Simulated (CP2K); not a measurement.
# CH7NOSi (SMILES OCN[SiH3]): PM6, part 2 of 2

CP2K 2026.2. Earlier steps stand in the parts before.

## Step 3: The triplet, same level

Input file molecule.xyz:

```xyz
11

O     -1.208000     1.808500    -0.668400
C     -0.009800     1.197800    -0.260600
N      0.021500    -0.204300    -0.552200
Si     0.472500    -1.425900     0.571200
H     -1.930700     1.291100    -0.299300
H      0.776900     1.753100    -0.781300
H      0.150800     1.320600     0.820400
H      0.033200    -0.410500    -1.539700
H     -0.212700    -1.140500     1.860100
H      1.934400    -1.515500     0.858100
H      0.037100    -2.731600     0.012700
```

Input file run.inp:

```
&GLOBAL
  PROJECT run
  RUN_TYPE ENERGY
  PRINT_LEVEL MEDIUM
&END GLOBAL
&FORCE_EVAL
  METHOD QS
  &DFT
    CHARGE 0
    MULTIPLICITY 3
    UNRESTRICTED_KOHN_SHAM T
    &QS
      METHOD PM6
      EPS_DEFAULT 1.0E-10
      &SE
        &COULOMB
          CUTOFF [angstrom] 50
          RC_RANGE [angstrom] 0
        &END COULOMB
        &EXCHANGE
          CUTOFF [angstrom] 50
          RC_RANGE [angstrom] 0
        &END EXCHANGE
      &END SE
    &END QS
    ! no periodic images
    &POISSON
      PERIODIC NONE
      POISSON_SOLVER ANALYTIC
    &END POISSON
    &SCF
      SCF_GUESS ATOMIC
      EPS_SCF 1.0E-07
      MAX_SCF 80
      &DIAGONALIZATION
        ALGORITHM STANDARD
      &END DIAGONALIZATION
      &MIXING
        METHOD DIRECT_P_MIXING
        ALPHA 0.4
      &END MIXING
    &END SCF
    &PRINT
      &MOMENTS
        PERIODIC F
        REFERENCE COM
        MAX_MOMENT 1
      &END MOMENTS
      &MO ON
        ENERGIES T
        OCCUPATION_NUMBERS T
        NDIGITS 6
        &EACH
          QS_SCF 0
        &END EACH
        ADD_LAST NUMERIC
      &END MO
      &HIRSHFELD OFF
      &END HIRSHFELD
    &END PRINT
  &END DFT
  ! structure
  &SUBSYS
    &CELL
      ABC [angstrom] 15.9 16.5 15.4
      PERIODIC NONE
    &END CELL
    &TOPOLOGY
      COORD_FILE_NAME molecule.xyz
      COORD_FILE_FORMAT XYZ
      &CENTER_COORDINATES
      &END CENTER_COORDINATES
    &END TOPOLOGY
  &END SUBSYS
&END FORCE_EVAL
```

Run with:

```console
OMP_NUM_THREADS=1 cp2k.psmp -i run.inp > run.out 2>&1
```

The program printed:

```text
CP2K| version string:                                       CP2K version 2026.2
 CP2K| Input file name                                                   run.inp

 GLOBAL| Basis set file name                                           BASIS_SET
 GLOBAL| Potential file name                                           POTENTIAL
 GLOBAL| Coordinate file name                                       molecule.xyz
 GLOBAL| Method name                                                        CP2K
 GLOBAL| Project name                                                        run
 GLOBAL| Run type                                                         ENERGY
 GLOBAL| FFT library                                                       FFTW3
 GLOBAL| Diagonalization library                                       ScaLAPACK
 GLOBAL| Global print level                                               MEDIUM
 GLOBAL| Total number of message passing processes                             1
 GLOBAL| Number of threads for this process                                    1
 GLOBAL| CPU model name            Intel(R) Xeon(R) Platinum 8175M CPU @ 2.50GHz

 CELL| Volume [angstrom^3]:                                          4040.190000
 CELL| Vector a [angstrom]:      15.900     0.000     0.000   |a| =    15.900000
 CELL| Vector b [angstrom]:       0.000    16.500     0.000   |b| =    16.500000
 CELL| Vector c [angstrom]:       0.000     0.000    15.400   |c| =    15.400000
 CELL| Angle (b,c), alpha [degree]:                                    90.000000
 CELL| Angle (a,c), beta  [degree]:                                    90.000000
 CELL| Angle (a,b), gamma [degree]:                                    90.000000
 CELL| Numerically orthorhombic:                                             YES
 CELL| Periodicity                                                          NONE

 GENERATE|  Preliminary Number of Bonds generated:                             0
 GENERATE|  Achieved consistency in connectivity generation.

                                   2008 - 2015

 SEMIEMPIRICAL|                             Coulomb Integral cutoff/taper values
 SEMIEMPIRICAL| Cutoff [a.u.]                                             94.486
 SEMIEMPIRICAL| Taper  [a.u.]                                             94.486
 SEMIEMPIRICAL| Range  [a.u.]                                              0.000

 SEMIEMPIRICAL|                            Exchange Integral cutoff/taper values
 SEMIEMPIRICAL| Cutoff [a.u.]                                             94.486
 SEMIEMPIRICAL| Taper  [a.u.]                                             94.486
 SEMIEMPIRICAL| Range  [a.u.]                                              0.000

 ATOMIC KIND INFORMATION

  1. Atomic kind: O                                     Number of atoms:       1

     Orbital Basis Set                                             Oxygen_STO-6G

       Number of orbital shell sets:                                           2
       Number of orbital shells:                                               2
       Number of primitive Cartesian functions:                               12
       Number of Cartesian basis functions:                                    4
       Number of spherical basis functions:                                    4
       Norm type:                                                              2

     AE Potential information for                                         Oxygen
       Gaussian exponent of the core charge distribution:               3.753049
       Electronic configuration (s p d ...):                       2   4   0   0

  2. Atomic kind: C                                     Number of atoms:       1

     Orbital Basis Set                                             Carbon_STO-6G

       Number of orbital shell sets:                                           2
       Number of orbital shells:                                               2
       Number of primitive Cartesian functions:                               12
       Number of Cartesian basis functions:                                    4
       Number of spherical basis functions:                                    4
       Norm type:                                                              2

     AE Potential information for                                         Carbon
       Gaussian exponent of the core charge distribution:               3.373250
       Electronic configuration (s p d ...):                       2   2   0   0

  3. Atomic kind: N                                     Number of atoms:       1

     Orbital Basis Set                                           Nitrogen_STO-6G

       Number of orbital shell sets:                                           2
       Number of orbital shells:                                               2
       Number of primitive Cartesian functions:                               12
       Number of Cartesian basis functions:                                    4
       Number of spherical basis functions:                                    4
       Norm type:                                                              2

     AE Potential information for                                       Nitrogen
       Gaussian exponent of the core charge distribution:               3.555556
       Electronic configuration (s p d ...):                       2   3   0   0

  4. Atomic kind: Si                                    Number of atoms:       1

     Orbital Basis Set                                            Silicon_STO-6G

[... 99 lines left out ...]
  Step     Update method      Time    Convergence         Total energy    Change
[... 37 lines left out ...]
  *** SCF run converged in    35 steps ***

  Core-core repulsion energy [eV]:                           1656.99825263685875
  Core Hamiltonian energy [eV]:                             -1218.09467819930910
  Two-electron integral energy [eV]:                        -2395.05690262156440
  Electronic energy [eV]:                                   -2415.62312951009108

  Total energy [eV]:                                         -758.62487687323232

  Atomic reference energy [eV]:                               759.84630260353435
  Heat of formation [kcal/mol]:                                28.16674870838849

 MO| ALPHA EIGENVALUES AND OCCUPATION NUMBERS
 MO|
 MO|  Index      Eigenvalue [a.u.]        Eigenvalue [eV]             Occupation
 MO|      1              -1.235255             -33.613010               1.000000
 MO|      2              -1.128296             -30.702505               1.000000
 MO|      3              -0.916833             -24.948302               1.000000
[... 10 lines of this table left out ...]
 MO|     14              -0.230220              -6.264607               1.000000
 MO| Sum:                                                              14.000000
 MO| E(Fermi):           -0.230220 a.u.         -6.264607 eV

 MO| BETA EIGENVALUES AND OCCUPATION NUMBERS
 MO|
 MO|  Index      Eigenvalue [a.u.]        Eigenvalue [eV]             Occupation
 MO|      1              -1.189506             -32.368095               1.000000
 MO|      2              -1.094970             -29.795649               1.000000
 MO|      3              -0.896096             -24.384011               1.000000
[... 8 lines of this table left out ...]
 MO|     12              -0.417090             -11.349593               1.000000
 MO| Sum:                                                              12.000000
 MO| E(Fermi):           -0.417090 a.u.        -11.349593 eV

 POPULATION ANALYSIS

 # Atom  Element  Kind  Atomic population (alpha,beta)   Net charge  Spin moment
      1     O        1           3.272344     3.219125    -0.491469     0.053219
      2     C        2           2.023954     1.993205    -0.017159     0.030749
      3     N        3           3.166455     1.961911    -0.128366     1.204543
[... 7 lines of this table left out ...]
     11     H        5           0.498237     0.489641     0.012122     0.008597
 # Total charge and spin        14.000000    12.000000     0.000000

 SE_DIPOLE| Dipole type                                             non-periodic
 SE_DIPOLE| Moment [a.u.]           0.08574587      -0.62274844       0.55589841
 SE_DIPOLE| Moment [Debye]          0.21794424      -1.58286849       1.41295268
 SE_DIPOLE| Derivative [a.u.]       0.00000000       0.00000000       0.00000000

 ENERGY| Total FORCE_EVAL ( QS ) energy [hartree]            -27.878952458731703

 MEMORY| Estimated peak process memory [MiB]                                 188

 -------------------------------------------------------------------------------
 ----                             MULTIGRID INFO                            ----
 -------------------------------------------------------------------------------
 total grid count     :          3660              cutoff [a.u.]            1.00

 -------------------------------------------------------------------------------
 -                                                                             -
 -                                T I M I N G                                  -
 -                                                                             -
 -------------------------------------------------------------------------------
 SUBROUTINE                       CALLS  ASD         SELF TIME        TOTAL TIME
                                MAXIMUM       AVERAGE  MAXIMUM  AVERAGE  MAXIMUM
 CP2K                                 1  1.0    0.006    0.006    0.211    0.211
 qs_energies                          1  2.0    0.000    0.000    0.192    0.192
 scf_env_do_scf                       1  3.0    0.000    0.000    0.188    0.188
 scf_env_do_scf_inner_loop           35  4.0    0.003    0.003    0.188    0.188
 qs_scf_new_mos                      35  5.0    0.001    0.001    0.140    0.140
 calculate_dm_sparse                 70  6.0    0.000    0.000    0.072    0.072
 cp_dbcsr_plus_fm_fm_t               70  7.0    0.001    0.001    0.072    0.072
 dbcsr_multiply_generic              70  8.0    0.004    0.004    0.055    0.055
 qs_ks_update_qs_env                 35  5.0    0.000    0.000    0.039    0.039
 rebuild_ks_matrix                   35  6.0    0.000    0.000    0.036    0.036
 build_se_fock_matrix                35  7.0    0.001    0.001    0.036    0.036
 eigensolver_simple                  70  6.0    0.003    0.003    0.027    0.027
 build_fock_matrix_coulomb           35  8.0    0.007    0.007    0.026    0.026
 make_m2s                           140  9.0    0.002    0.002    0.025    0.025
 copy_dbcsr_to_fm                    70  6.0    0.001    0.001    0.025    0.025
 -------------------------------------------------------------------------------

 -------------------------------------------------------------------------------
```

Wall time 1.2 s (1 thread of Intel Xeon Platinum 8175M at 2.50GHz (Skylake/Cascade Lake), shared host); peak memory 0.19 GiB.

## Step 4: Results

The summary covers parts 1 to 2.

At PM6:

| quantity | value |
| --- | --- |
| singlet: total energy | -28.01063 Eh |
| singlet: dipole moment | 0.89 D |
| singlet: HOMO energy | -10.14 eV |
| singlet: heat of formation | -54.5 kcal/mol |
| triplet: total energy | -27.87895 Eh |
| triplet: dipole moment | 2.13 D |
| triplet: HOMO energy (highest over α and β) | -6.26 eV |
| triplet: heat of formation | 28.2 kcal/mol |
| vertical energy of the triplet above the singlet | 3.583 eV |

**Reading.** At this shape the triplet lies 3.58 eV (346 kJ/mol) above the singlet.
